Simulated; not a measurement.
# ZrTi5N6: a closer look at a trial structure, part 2 of 3

The task, for ZrTi5N6: compute bands, density of states and charges, tighten the relaxation and compute its phonons.

DFT PBE, scalar-relativistic, plane waves, PAW.

## (4) Tight relaxation for the response runs, on the response runs' mesh and smearing

input.yaml

```yaml
crystal:
  lattice:
    - [3.0597589521, 0.0, 0.0]
    - [0.0, 3.0597589521, 0.0]
    - [0.0, 0.0, 12.9372187848]
  atoms:
    - { symbol: Zr, position: [0.5, 0.5, 0.5] }
    - { symbol: Ti, position: [0.0, 0.0, 0.677983515] }
    - { symbol: Ti, position: [0.0, 0.0, 0.322016485] }
    - { symbol: Ti, position: [0.5, 0.5, 0.1636592618] }
    - { symbol: Ti, position: [0.0, 0.0, 0.0] }
    - { symbol: Ti, position: [0.5, 0.5, 0.8363407382] }
    - { symbol: "N", position: [0.0, 0.0, 0.8377713049] }
    - { symbol: "N", position: [0.5, 0.5, 0.673929592] }
    - { symbol: "N", position: [0.0, 0.0, 0.5] }
    - { symbol: "N", position: [0.5, 0.5, 0.326070408] }
    - { symbol: "N", position: [0.0, 0.0, 0.1622286951] }
    - { symbol: "N", position: [0.5, 0.5, 0.0] }
basis:
  ecutwfc: 420
kpoints:
  mp_grid: { grid: [12, 12, 4] }
hamiltonian:
  xc: pbe
scf:
  occupations: { method: fermi_dirac, width: 0.15 }
output:
  forces: true
  stress: true
  eigenvalues: true
relax:
  adjacent_minimum: "off"
  f_tol: 0.001
  max_steps: 60
  cell: { stress_tol: 0.01 }
```

Run with:

```bash
$ dft run input.yaml --threads 1 --pin off --max-ram 2560MiB --backend cpu --events-out ev --progress --plain --runs-dir out
```

The program printed:

```text
Warning: RAYON_NUM_THREADS=1 ignored (pool sized by the plan → 1); use --threads N
band count auto-derived: 65 (N_el = 102.0; filled up to band 51; 63 by the electrons, moments and atoms)
[... 10 set-up lines as earlier in the session ...]
Crystal: 12 atoms, lattice volume = 121.120 Å³
Basis set: ecut = 420 eV, 2355 PW (Γ), exchange–correlation on 48×48×180 points (8 copies of the dense FFT grid, shifted against one another)
Bands: 65, of which v1, the nominal top of the filled ones, is band 51 counted from 1 (50 counted from 0)
[... 2 set-up lines as earlier in the session ...]
k-points: 84 of 576
[... 10 set-up lines as earlier in the session ...]
SCF iter   1: F=—  HF=-19006.553864 eV  |F-HF|=—  |Δ(HF+E_count)|=         —  Δρ=2.78e-3  dr2=1.11e-2  ethr=1.77e-3  ⟨swp⟩=4.2  Hψ=19617  notcnv=0
preconditioner: auto → Kerker (q_TF=auto, 2.651 Å⁻¹)  [metal: Δε(μ)=0.019 eV  Ē_g=8.418 eV  σ=0.150 eV  W_gap=0.03  n_scr=38 (ndim 8)  ℏωp=24.8 eV  f_vac=0.000  D(μ)=4.90/eV (n_scr^D=38)]
SCF iter   2: F=—  HF=-19006.551547 eV  |F-HF|=—  |Δ(HF+E_count)|=   2.32e-3  Δρ=1.32e-3  dr2=2.61e-3  ethr=1.08e-5  ⟨swp⟩=2.0  Hψ=8074  notcnv=0
SCF iter   3: F=—  HF=-19006.551434 eV  |F-HF|=—  |Δ(HF+E_count)|=   1.12e-4  Δρ=3.10e-4  dr2=1.72e-4  ethr=2.56e-6  ⟨swp⟩=2.1  Hψ=6854  notcnv=0
SCF iter   4: F=—  HF=-19006.551409 eV  |F-HF|=—  |Δ(HF+E_count)|=   2.54e-5  Δρ=8.16e-5  dr2=1.25e-5  ethr=1.69e-7  ⟨swp⟩=2.0  Hψ=7469  notcnv=0
SCF iter   5: F=—  HF=-19006.551366 eV  |F-HF|=—  |Δ(HF+E_count)|=   4.24e-5  Δρ=2.62e-5  dr2=7.59e-7  ethr=1.23e-8  ⟨swp⟩=2.1  Hψ=9364  notcnv=0
SCF iter   6: F=—  HF=-19006.551366 eV  |F-HF|=—  |Δ(HF+E_count)|=   1.14e-8  Δρ=6.17e-6  dr2=1.18e-7  ethr=9.80e-11  ⟨swp⟩=6.4  Hψ=20179  notcnv=0
SCF iter   7: F=-19006.551366 eV  HF=-19006.551366 eV  |F-HF|=2.48e-8  |Δ(HF+E_count)|=   4.70e-9  Δρ=1.82e-6  dr2=2.68e-8  ethr=9.80e-11  ⟨swp⟩=3.4  Hψ=14813  notcnv=0
SCF 1 converged in 7 iterations: F = -19006.551366 eV  dr2 = 2.68e-8
relax step   1: F+E_penalty+E_count = -19006.55136639 eV  Δ(F+E_penalty+E_count) = +0.000e0 eV  max|allowed force component| = 3.335e-2 eV/Å  Δτ_max = 0.0000 Å  P = +0.368 GPa  Ω = 121.120 Å³  (7 SCF iters, dr2 threshold 1.00e-7 eV, accepted)
Crystal: 12 atoms, lattice volume = 121.271 Å³
Initial density: handed on by an earlier stage of this run
Initial wavefunctions: those handed on with the density
iter 1 solved again at ethr=6.35e-7 eV; its pass at ethr=3.10e-3 eV (dr2=6.47e-4 eV) is discarded
SCF iter   1: F=—  HF=-19006.551283 eV  |F-HF|=—  |Δ(HF+E_count)|=         —  Δρ=4.05e-4  dr2=6.12e-4  ethr=6.35e-7  ⟨swp⟩=1.3  Hψ=19182  notcnv=0
preconditioner: auto → Kerker (q_TF=auto, 2.651 Å⁻¹)  [metal: Δε(μ)=0.013 eV  Ē_g=8.422 eV  σ=0.150 eV  W_gap=0.02  n_scr=38 (ndim 8)  ℏωp=24.8 eV  f_vac=0.000  D(μ)=4.91/eV (n_scr^D=38)]
SCF iter   2: F=—  HF=-19006.551250 eV  |F-HF|=—  |Δ(HF+E_count)|=   3.21e-5  Δρ=1.88e-4  dr2=2.02e-4  ethr=6.00e-7  ⟨swp⟩=1.0  Hψ=5461  notcnv=0
SCF iter   3: F=—  HF=-19006.551209 eV  |F-HF|=—  |Δ(HF+E_count)|=   4.11e-5  Δρ=4.11e-5  dr2=1.19e-5  ethr=1.98e-7  ⟨swp⟩=1.5  Hψ=5778  notcnv=0
SCF iter   4: F=—  HF=-19006.551208 eV  |F-HF|=—  |Δ(HF+E_count)|=   1.73e-6  Δρ=1.67e-5  dr2=9.52e-7  ethr=1.17e-8  ⟨swp⟩=2.1  Hψ=6922  notcnv=0
iter 5 did not close the SCF: its close was put off for the readings that it lacked (scf_convergence_deferred on its scf_iter line)
SCF iter   5: F=-19006.551207 eV  HF=-19006.551207 eV  |F-HF|=3.60e-8  |Δ(HF+E_count)|=   1.86e-7  Δρ=6.11e-6  dr2=5.64e-8  ethr=9.34e-10  ⟨swp⟩=2.0  Hψ=7501  notcnv=0
SCF iter   6: F=-19006.551207 eV  HF=-19006.551207 eV  |F-HF|=1.61e-9  |Δ(HF+E_count)|=   1.00e-8  Δρ=1.44e-6  dr2=3.31e-9  ethr=5.53e-11  ⟨swp⟩=2.5  Hψ=17050  notcnv=0
SCF 2 converged in 6 iterations: F = -19006.551207 eV  dr2 = 3.31e-9
relax step   2: F+E_penalty+E_count = -19006.55120748 eV  Δ(F+E_penalty+E_count) = +1.589e-4 eV  max|allowed force component| = 1.784e-2 eV/Å  Δτ_max = 0.0012 Å  P = +0.017 GPa  Ω = 121.271 Å³  energy of the carried Pulay correction = -4.395e-4 eV  (6 SCF iters, dr2 threshold 3.57e-7 eV, accepted)
Crystal: 12 atoms, lattice volume = 121.282 Å³
iter 1 solved again at ethr=3.14e-7 eV; its pass at ethr=3.10e-3 eV (dr2=3.20e-4 eV) is discarded
SCF iter   1: F=—  HF=-19006.551270 eV  |F-HF|=—  |Δ(HF+E_count)|=         —  Δρ=2.53e-4  dr2=2.98e-4  ethr=3.14e-7  ⟨swp⟩=1.1  Hψ=19171  notcnv=0
preconditioner: auto → Kerker (q_TF=auto, 2.651 Å⁻¹)  [metal: Δε(μ)=0.010 eV  Ē_g=8.423 eV  σ=0.150 eV  W_gap=0.02  n_scr=38 (ndim 8)  ℏωp=24.8 eV  f_vac=0.000  D(μ)=4.92/eV (n_scr^D=38)]
SCF iter   2: F=—  HF=-19006.551256 eV  |F-HF|=—  |Δ(HF+E_count)|=   1.49e-5  Δρ=1.36e-4  dr2=1.27e-4  ethr=2.93e-7  ⟨swp⟩=1.1  Hψ=5469  notcnv=0
SCF iter   3: F=—  HF=-19006.551243 eV  |F-HF|=—  |Δ(HF+E_count)|=   1.27e-5  Δρ=3.05e-5  dr2=7.38e-6  ethr=1.24e-7  ⟨swp⟩=1.9  Hψ=6193  notcnv=0
SCF iter   4: F=—  HF=-19006.551222 eV  |F-HF|=—  |Δ(HF+E_count)|=   2.09e-5  Δρ=1.77e-5  dr2=8.14e-7  ethr=7.24e-9  ⟨swp⟩=2.0  Hψ=9349  notcnv=0
SCF iter   5: F=—  HF=-19006.551222 eV  |F-HF|=—  |Δ(HF+E_count)|=   5.49e-8  Δρ=4.72e-6  dr2=5.53e-8  ethr=7.98e-10  ⟨swp⟩=2.0  Hψ=6946  notcnv=0
SCF iter   6: F=-19006.551222 eV  HF=-19006.551222 eV  |F-HF|=2.07e-9  |Δ(HF+E_count)|=  4.73e-11  Δρ=1.08e-6  dr2=2.88e-9  ethr=1.95e-11  ⟨swp⟩=4.5  Hψ=16936  notcnv=0
the search or the solves at the SCF's close seem to have found levels that the self-consistency loop had missed (the run counts 1). By its estimate they hold 1.08e-11 electrons. The energies and the density leave them out; if the run goes on with those levels, later outputs use occupations computed again with them
SCF 3 converged in 6 iterations: F = -19006.551222 eV  dr2 = 2.88e-9
relax step   3: F+E_penalty+E_count = -19006.55122179 eV  Δ(F+E_penalty+E_count) = -1.432e-5 eV  max|allowed force component| = 6.206e-3 eV/Å  Δτ_max = 0.0014 Å  P = -0.020 GPa  Ω = 121.282 Å³  energy of the carried Pulay correction = -4.688e-4 eV  (6 SCF iters, dr2 threshold 1.99e-8 eV, accepted)
Crystal: 12 atoms, lattice volume = 121.269 Å³
iter 1 solved again at ethr=1.42e-7 eV; its pass at ethr=3.10e-3 eV (dr2=1.45e-4 eV) is discarded
SCF iter   1: F=—  HF=-19006.551279 eV  |F-HF|=—  |Δ(HF+E_count)|=         —  Δρ=1.29e-4  dr2=1.39e-4  ethr=1.42e-7  ⟨swp⟩=1.0  Hψ=19168  notcnv=0
preconditioner: auto → Kerker (q_TF=auto, 2.651 Å⁻¹)  [metal: Δε(μ)=0.009 eV  Ē_g=8.424 eV  σ=0.150 eV  W_gap=0.02  n_scr=38 (ndim 8)  ℏωp=24.8 eV  f_vac=0.000  D(μ)=4.92/eV (n_scr^D=38)]
SCF iter   2: F=—  HF=-19006.551278 eV  |F-HF|=—  |Δ(HF+E_count)|=   8.13e-7  Δρ=7.09e-5  dr2=6.48e-5  ethr=1.36e-7  ⟨swp⟩=1.0  Hψ=5460  notcnv=0
SCF iter   3: F=—  HF=-19006.551266 eV  |F-HF|=—  |Δ(HF+E_count)|=   1.27e-5  Δρ=1.94e-5  dr2=3.44e-6  ethr=6.36e-8  ⟨swp⟩=2.0  Hψ=6711  notcnv=0
SCF iter   4: F=—  HF=-19006.551264 eV  |F-HF|=—  |Δ(HF+E_count)|=   1.26e-6  Δρ=7.73e-6  dr2=1.81e-7  ethr=3.38e-9  ⟨swp⟩=2.0  Hψ=5832  notcnv=0
SCF iter   5: F=—  HF=-19006.551264 eV  |F-HF|=—  |Δ(HF+E_count)|=   2.12e-8  Δρ=2.15e-6  dr2=1.38e-8  ethr=1.78e-10  ⟨swp⟩=2.1  Hψ=7082  notcnv=0
SCF iter   6: F=-19006.551264 eV  HF=-19006.551264 eV  |F-HF|=9.02e-10  |Δ(HF+E_count)|=  1.75e-10  Δρ=7.65e-7  dr2=1.22e-9  ethr=2.36e-12  ⟨swp⟩=4.3  Hψ=16835  notcnv=0
SCF 4 converged in 6 iterations: F = -19006.551264 eV  dr2 = 1.22e-9
relax step   4: F+E_penalty+E_count = -19006.55126426 eV  Δ(F+E_penalty+E_count) = -4.247e-5 eV  max|allowed force component| = 1.434e-3 eV/Å  Δτ_max = 0.0007 Å  P = +0.001 GPa  Ω = 121.269 Å³  energy of the carried Pulay correction = -4.323e-4 eV  (6 SCF iters, dr2 threshold 2.41e-9 eV, accepted)
Crystal: 12 atoms, lattice volume = 121.270 Å³
iter 1 solved again at ethr=4.90e-9 eV; its pass at ethr=3.10e-3 eV (dr2=5.00e-6 eV) is discarded
SCF iter   1: F=—  HF=-19006.551268 eV  |F-HF|=—  |Δ(HF+E_count)|=         —  Δρ=2.18e-5  dr2=4.90e-6  ethr=4.90e-9  ⟨swp⟩=1.1  Hψ=19228  notcnv=0
preconditioner: auto → Kerker (q_TF=auto, 2.651 Å⁻¹)  [metal: Δε(μ)=0.009 eV  Ē_g=8.423 eV  σ=0.150 eV  W_gap=0.02  n_scr=38 (ndim 8)  ℏωp=24.8 eV  f_vac=0.000  D(μ)=4.92/eV (n_scr^D=38)]
SCF iter   2: F=—  HF=-19006.551263 eV  |F-HF|=—  |Δ(HF+E_count)|=   5.28e-6  Δρ=1.13e-5  dr2=1.96e-6  ethr=4.81e-9  ⟨swp⟩=2.7  Hψ=9815  notcnv=0
SCF iter   3: F=—  HF=-19006.551262 eV  |F-HF|=—  |Δ(HF+E_count)|=   5.57e-8  Δρ=4.30e-6  dr2=2.11e-7  ethr=1.92e-9  ⟨swp⟩=1.0  Hψ=5462  notcnv=0
SCF iter   4: F=—  HF=-19006.551262 eV  |F-HF|=—  |Δ(HF+E_count)|=   9.87e-9  Δρ=2.87e-6  dr2=2.65e-8  ethr=2.06e-10  ⟨swp⟩=1.2  Hψ=5504  notcnv=0
SCF iter   5: F=—  HF=-19006.551262 eV  |F-HF|=—  |Δ(HF+E_count)|=  2.76e-10  Δρ=1.19e-6  dr2=3.01e-9  ethr=2.60e-11  ⟨swp⟩=2.0  Hψ=6099  notcnv=0
SCF iter   6: F=-19006.551262 eV  HF=-19006.551262 eV  |F-HF|=6.18e-11  |Δ(HF+E_count)|=  2.87e-10  Δρ=2.27e-7  dr2=9.76e-11  ethr=1.00e-12  ⟨swp⟩=3.0  Hψ=21429  notcnv=0
SCF 5 converged in 6 iterations: F = -19006.551262 eV  dr2 = 9.76e-11
relax step   5: F+E_penalty+E_count = -19006.55126246 eV  Δ(F+E_penalty+E_count) = +1.804e-6 eV  max|allowed force component| = 4.657e-5 eV/Å  Δτ_max = 0.0001 Å  P = -0.000 GPa  Ω = 121.270 Å³  energy of the carried Pulay correction = -4.343e-4 eV  (6 SCF iters, dr2 threshold 1.29e-10 eV, accepted)
Initial wavefunctions: pseudopotential atomic-orbital guess (no wavefunctions were taken with the density)
iter 1 solved again at ethr=3.88e-8 eV; its pass at ethr=3.10e-3 eV (dr2=3.96e-5 eV) is discarded
SCF iter   1: F=—  HF=-19006.551745 eV  |F-HF|=—  |Δ(HF+E_count)|=         —  Δρ=1.29e-5  dr2=6.04e-8  ethr=3.88e-8  ⟨swp⟩=3.6  Hψ=35785  notcnv=0
SCF iter   2: F=—  HF=-19006.551728 eV  |F-HF|=—  |Δ(HF+E_count)|=   1.65e-5  Δρ=6.23e-6  dr2=1.27e-8  ethr=5.92e-11  ⟨swp⟩=3.4  Hψ=12959  notcnv=0
SCF iter   3: F=—  HF=-19006.551728 eV  |F-HF|=—  |Δ(HF+E_count)|=   8.40e-9  Δρ=4.05e-6  dr2=4.52e-9  ethr=1.25e-11  ⟨swp⟩=2.0  Hψ=6388  notcnv=0
SCF iter   4: F=—  HF=-19006.551728 eV  |F-HF|=—  |Δ(HF+E_count)|=   7.34e-9  Δρ=6.53e-7  dr2=1.78e-10  ethr=4.43e-12  ⟨swp⟩=2.1  Hψ=8027  notcnv=0
SCF iter   5: F=—  HF=-19006.551728 eV  |F-HF|=—  |Δ(HF+E_count)|=  1.60e-10  Δρ=1.50e-7  dr2=1.37e-11  ethr=1.00e-12  ⟨swp⟩=1.1  Hψ=5552  notcnv=0
iter 6 did not close the SCF: its close was put off for the readings that it lacked (scf_convergence_deferred on its scf_iter line)
SCF iter   6: F=-19006.551728 eV  HF=-19006.551728 eV  |F-HF|=0.00e0  |Δ(HF+E_count)|=  1.46e-11  Δρ=6.63e-8  dr2=3.34e-12  ethr=1.00e-12  ⟨swp⟩=1.0  Hψ=5460  notcnv=0
iter 7 did not close the SCF: its close was put off for the readings that it lacked (scf_convergence_deferred on its scf_iter line)
SCF iter   7: F=-19006.551728 eV  HF=-19006.551728 eV  |F-HF|=0.00e0  |Δ(HF+E_count)|=    0.00e0  Δρ=3.29e-8  dr2=5.00e-13  ethr=1.00e-12  ⟨swp⟩=1.0  Hψ=5460  notcnv=0
iter 8 did not close the SCF: its close was put off for the readings that it lacked (scf_convergence_deferred on its scf_iter line)
SCF iter   8: F=-19006.551728 eV  HF=-19006.551728 eV  |F-HF|=3.64e-12  |Δ(HF+E_count)|=    0.00e0  Δρ=1.18e-8  dr2=1.02e-13  ethr=1.00e-12  ⟨swp⟩=1.0  Hψ=5460  notcnv=0
iter 9 did not close the SCF: its close was put off for the readings that it lacked (scf_convergence_deferred on its scf_iter line)
SCF iter   9: F=-19006.551728 eV  HF=-19006.551728 eV  |F-HF|=0.00e0  |Δ(HF+E_count)|=    0.00e0  Δρ=5.28e-9  dr2=2.10e-14  ethr=1.00e-12  ⟨swp⟩=1.0  Hψ=5460  notcnv=0
SCF iter  10: F=-19006.551728 eV  HF=-19006.551728 eV  |F-HF|=0.00e0  |Δ(HF+E_count)|=    0.00e0  Δρ=5.13e-10  dr2=2.41e-16  ethr=1.00e-12  ⟨swp⟩=2.7  Hψ=13690  notcnv=0
the search or the solves at the SCF's close seem to have found levels that the self-consistency loop had missed (the run counts 1). By its estimate they hold 1.07e-11 electrons. The energies and the density leave them out; if the run goes on with those levels, later outputs use occupations computed again with them
SCF 6 converged in 10 iterations: F = -19006.551728 eV  dr2 = 2.41e-16
relax step   6: F+E_penalty+E_count = -19006.55172840 eV  Δ(F+E_penalty+E_count) = -4.659e-4 eV  max|allowed force component| = 3.949e-5 eV/Å  Δτ_max = 0.0000 Å  P = +0.005 GPa  Ω = 121.270 Å³  stress off target by 5.54e-3 GPa  SCF on the basis re-selected at this cell (its energy is not comparable with the rows above)  (10 SCF iters)
basis re-selected at this cell: Δ(F+E_penalty+E_count) = -4.659e-4 eV, ΔP = +0.005 GPa vs the last step (what re-selecting the basis moved, of the pressure what is left beyond the Pulay correction that the steps carried, after the strain that the cell walked since its last selection, with what the two solves' SCF thresholds leave and, on support functions, any second-order correction that the steps lacked; it is no measure of the basis error at this ecutwfc). This SCF's stress stands 5.54e-3 GPa from its target on what of the cell is left free (relax.cell.stress_tol is 1.00e-2 GPa) and its largest allowed force component is 3.95e-5 eV/Å (relax.f_tol is 1.00e-3 eV/Å): within both
SCF converged after 10 iterations
Free energy (F): -19006.551728 eV
Harris-Foulkes:  -19006.551728 eV  (|F-HF|=0.00e0)
Internal energy: -19006.180841 eV  (E = F + TS)
E sigma→0 (E₀):  -19006.366284 eV
Entropy (-TS):   -0.370888 eV (-30.907 meV/atom)
Fermi energy:    16.925160 eV
--- Per-component energies (eV) ---
  E_band       = -509.443012
  E_kinetic    = 2497.909552
  E_local      = -4754.408657  (includes V_loc(G=0)·N_el)
  E_nonlocal   = 380.310810
  E_hartree    = 1842.431112
  E_xc         = -1022.551700
  E_vxc        = -1276.950923  (∫ρ·V_xc dr)
  E_paw        = -8950.318174  (= ΣΔE_a)
  E_vpaw       = -1041.167164  (= ΣTr[D̂ρ^β])
  E_aug_tail   = 0.001145  (compensation charges beyond the density's cutoff)
  E_ewald      = -8999.554930
  E_smearing   = -0.370888  (= −TS)
  E_closure    = 0.000000  (closes the sum)
  Σ components = -19006.551728   (vs F -19006.551728, Δ=0.00e0)
--- Forces (eV/Å), atoms counted from 1 ---
  atom   1  Zr    -0.00000000    -0.00000000     0.00000000
  atom   2  Ti     0.00000000     0.00000000    -0.00000148
  atom   3  Ti    -0.00000000     0.00000000     0.00000148
  atom   4  Ti    -0.00000000     0.00000000    -0.00003949
  atom   5  Ti     0.00000000     0.00000000     0.00000000
  atom   6  Ti     0.00000000     0.00000000     0.00003949
  atom   7  N      0.00000000     0.00000000    -0.00003588
  atom   8  N     -0.00000000     0.00000000     0.00001652
  atom   9  N     -0.00000000     0.00000000     0.00000000
  atom  10  N      0.00000000     0.00000000    -0.00001652
  atom  11  N     -0.00000000     0.00000000     0.00003588
  atom  12  N      0.00000000    -0.00000000     0.00000000
  max |Σ_I F_I| component: 6.78e-21 eV/Å
--- Stress (GPa, compression-positive) ---
        0.005543       0.000000      -0.000000
        0.000000       0.005543      -0.000000
       -0.000000      -0.000000       0.004765
  P = ⅓ Tr σ = 0.0053 GPa (0.053 kbar)
--- Band table (eV; the first three rows and the last of 84) ---
  k-point 0: bands = ["-40.9330", "-40.8881", "-40.8762", "-40.8188", "-40.8083", "-32.2386", "-17.3880", "-17.2923", "-17.2080", "-17.1366", "-17.1366", "-17.0903", "-17.0903", "-17.0512", "-17.0512", "-17.0344", "-16.9757", "-16.9757", "-16.9569", "-16.9525", "-16.9525", "-10.5552", "-10.0384", "-10.0384", "0.0883", "0.6938", "0.7300", "1.1982", "1.4304", "1.4607", "10.7112", "10.8045", "11.4735", "11.7983", "12.1271", "13.5324", "13.5324", "13.5768", "13.5768", "13.7736", "13.7736", "13.8393", "13.8713", "13.8713", "14.1046", "14.1046", "14.3544", "14.4413", "14.7546", "14.7765", "14.7765", "15.5036", "15.7779", "16.3707", "16.3707", "16.4343", "17.4484", "17.5700", "17.6329", "17.7094", "17.7094", "17.9037", "18.2623", "18.2878", "18.2878"]
  k-point 1: bands = ["-40.9330", "-40.8882", "-40.8762", "-40.8188", "-40.8083", "-32.2386", "-17.3879", "-17.2930", "-17.2070", "-17.1366", "-17.1366", "-17.0905", "-17.0905", "-17.0510", "-17.0510", "-17.0353", "-16.9759", "-16.9759", "-16.9564", "-16.9524", "-16.9524", "-10.5552", "-10.0384", "-10.0384", "0.1298", "0.4843", "0.9298", "1.2101", "1.3823", "1.4652", "10.7285", "10.9292", "11.3329", "11.4024", "12.7517", "13.5416", "13.5416", "13.5802", "13.5802", "13.7075", "13.7075", "13.8634", "13.8917", "13.8917", "14.1907", "14.2079", "14.2079", "14.3815", "14.6565", "14.6657", "14.6657", "15.2960", "15.9596", "16.3845", "16.5211", "16.5211", "17.4413", "17.4413", "17.4521", "17.6218", "17.8648", "17.9192", "18.2464", "18.4487", "18.5018"]
  k-point 2: bands = ["-40.9330", "-40.8882", "-40.8761", "-40.8189", "-40.8083", "-32.2386", "-17.3877", "-17.2937", "-17.2060", "-17.1366", "-17.1366", "-17.0906", "-17.0906", "-17.0509", "-17.0509", "-17.0362", "-16.9760", "-16.9760", "-16.9559", "-16.9523", "-16.9523", "-10.5552", "-10.0384", "-10.0384", "0.2073", "0.3410", "1.0340", "1.2550", "1.2996", "1.4651", "10.8687", "10.9752", "11.0895", "11.2803", "13.5566", "13.5566", "13.5836", "13.5836", "13.5957", "13.5958", "13.6562", "13.6562", "13.8974", "13.8974", "13.8992", "14.0952", "14.4307", "14.4307", "14.4335", "14.4335", "14.8690", "15.0701", "16.1222", "16.2947", "16.7548", "16.7548", "17.1435", "17.1435", "17.4562", "17.6110", "17.9349", "18.2305", "18.2633", "18.4556", "18.6864"]
  k-point 83: bands = ["-40.8612", "-40.8119", "-40.8119", "-40.7958", "-40.7956", "-32.0471", "-17.4038", "-17.4038", "-17.3421", "-17.3421", "-17.2695", "-17.2695", "-17.1855", "-17.1631", "-17.1631", "-17.1227", "-17.1203", "-17.1203", "-17.1201", "-17.0991", "-17.0888", "-10.8265", "-10.8265", "-10.3455", "0.9940", "1.4549", "1.5213", "1.5799", "1.7311", "1.9786", "11.1059", "11.1059", "11.2729", "11.2729", "11.4294", "11.4294", "11.6003", "11.6322", "12.0397", "12.0397", "12.6494", "12.6494", "12.9229", "13.0396", "13.1869", "13.2720", "13.3413", "13.3413", "15.0614", "15.0614", "15.2425", "15.2425", "17.8301", "17.8301", "18.1014", "18.1014", "18.8177", "18.9625", "19.0992", "19.1103", "19.1340", "19.1350", "19.1365", "19.1386", "19.2082"]
--- Relaxed structure (5 steps of the walk, 5 accepted, 1 SCFs on fresh bases) ---
  F+E_penalty+E_count = -19006.55172840 eV   max|allowed force component| = 3.949e-5 eV/Å   (the final SCF, on the basis selected at the relaxed cell)
  cell:  # Å, volume = 121.2696 Å³
    - [3.061223611560049, 3.489344755211562e-37, 0.0]
    - [3.489344755211562e-37, 3.061223611560049, 0.0]
    - [0.0, 0.0, 12.940823318594521]
  atoms:
    - { symbol: Zr, position: [0.5, 0.5, 0.5000000000000001] }
    - { symbol: Ti, position: [-1.7928341381507814e-37, -7.171336552603126e-38, 0.6777266933270449] }
    - { symbol: Ti, position: [-1.7928341381507814e-37, -2.561191625929688e-38, 0.3222733066729554] }
    - { symbol: Ti, position: [0.5, 0.5, 0.16353971560259142] }
    - { symbol: Ti, position: [5.12238325185937e-39, 3.5856682763015625e-38, 4.3648379214729084e-23] }
    - { symbol: Ti, position: [0.5, 0.5, 0.8364602843974086] }
    - { symbol: N, position: [-1.7928341381507814e-37, 3.5856682763015625e-38, 0.8376580244044622] }
    - { symbol: N, position: [0.5, 0.5, 0.6739736435720032] }
    - { symbol: N, position: [-1.1781481479276563e-37, -8.708051528160938e-38, 0.5000000000000001] }
    - { symbol: N, position: [0.5, 0.5, 0.3260263564279972] }
    - { symbol: N, position: [-1.1781481479276563e-37, 1.895281803187969e-37, 0.162341975595538] }
    - { symbol: N, position: [0.5, 0.5, 4.3648379214729084e-23] }
```

Run time: 2.2 min. Hardware: 1 thread of Intel Xeon 6975P-C (Granite Rapids), shared host; peak memory 0.81 GiB.

Relaxation path:

```
step  E - E(step 1) (eV/cell)  largest force component (eV/Å)  pressure (GPa)  volume (Å³)
   1                   0.0000                          0.0334            0.37       121.12
   2                   0.0002                          0.0178            0.02       121.27
   3                   0.0001                          0.0062           -0.02       121.28
   4                   0.0001                          0.0014            0.00       121.27
   5                   0.0001                          0.0000            0.00       121.27
   6                  -0.0004                          0.0000            0.01       121.27
```

Step 1 is the start. Step 6 repeats the geometry before it on a plane-wave basis chosen anew for that cell, so its energy need not be comparable with the rows above.

|  | before | after | change |
| --- | --- | --- | --- |
| a (Å) | 3.060 | 3.061 | 0.0 % |
| b (Å) | 3.060 | 3.061 | 0.0 % |
| c (Å) | 12.937 | 12.941 | 0.0 % |
| volume (Å³/atom) | 10.09 | 10.11 | +0.1 % |
| shortest distance (Å) | 2.067 | 2.070 | +0.1 % |
| space group (0.01 Å) | P4/mmm | P4/mmm | same |

The run keeps the 16 symmetry operations of the start, so it could not have lowered the symmetry.

(Part 2 of 3 ends here.)
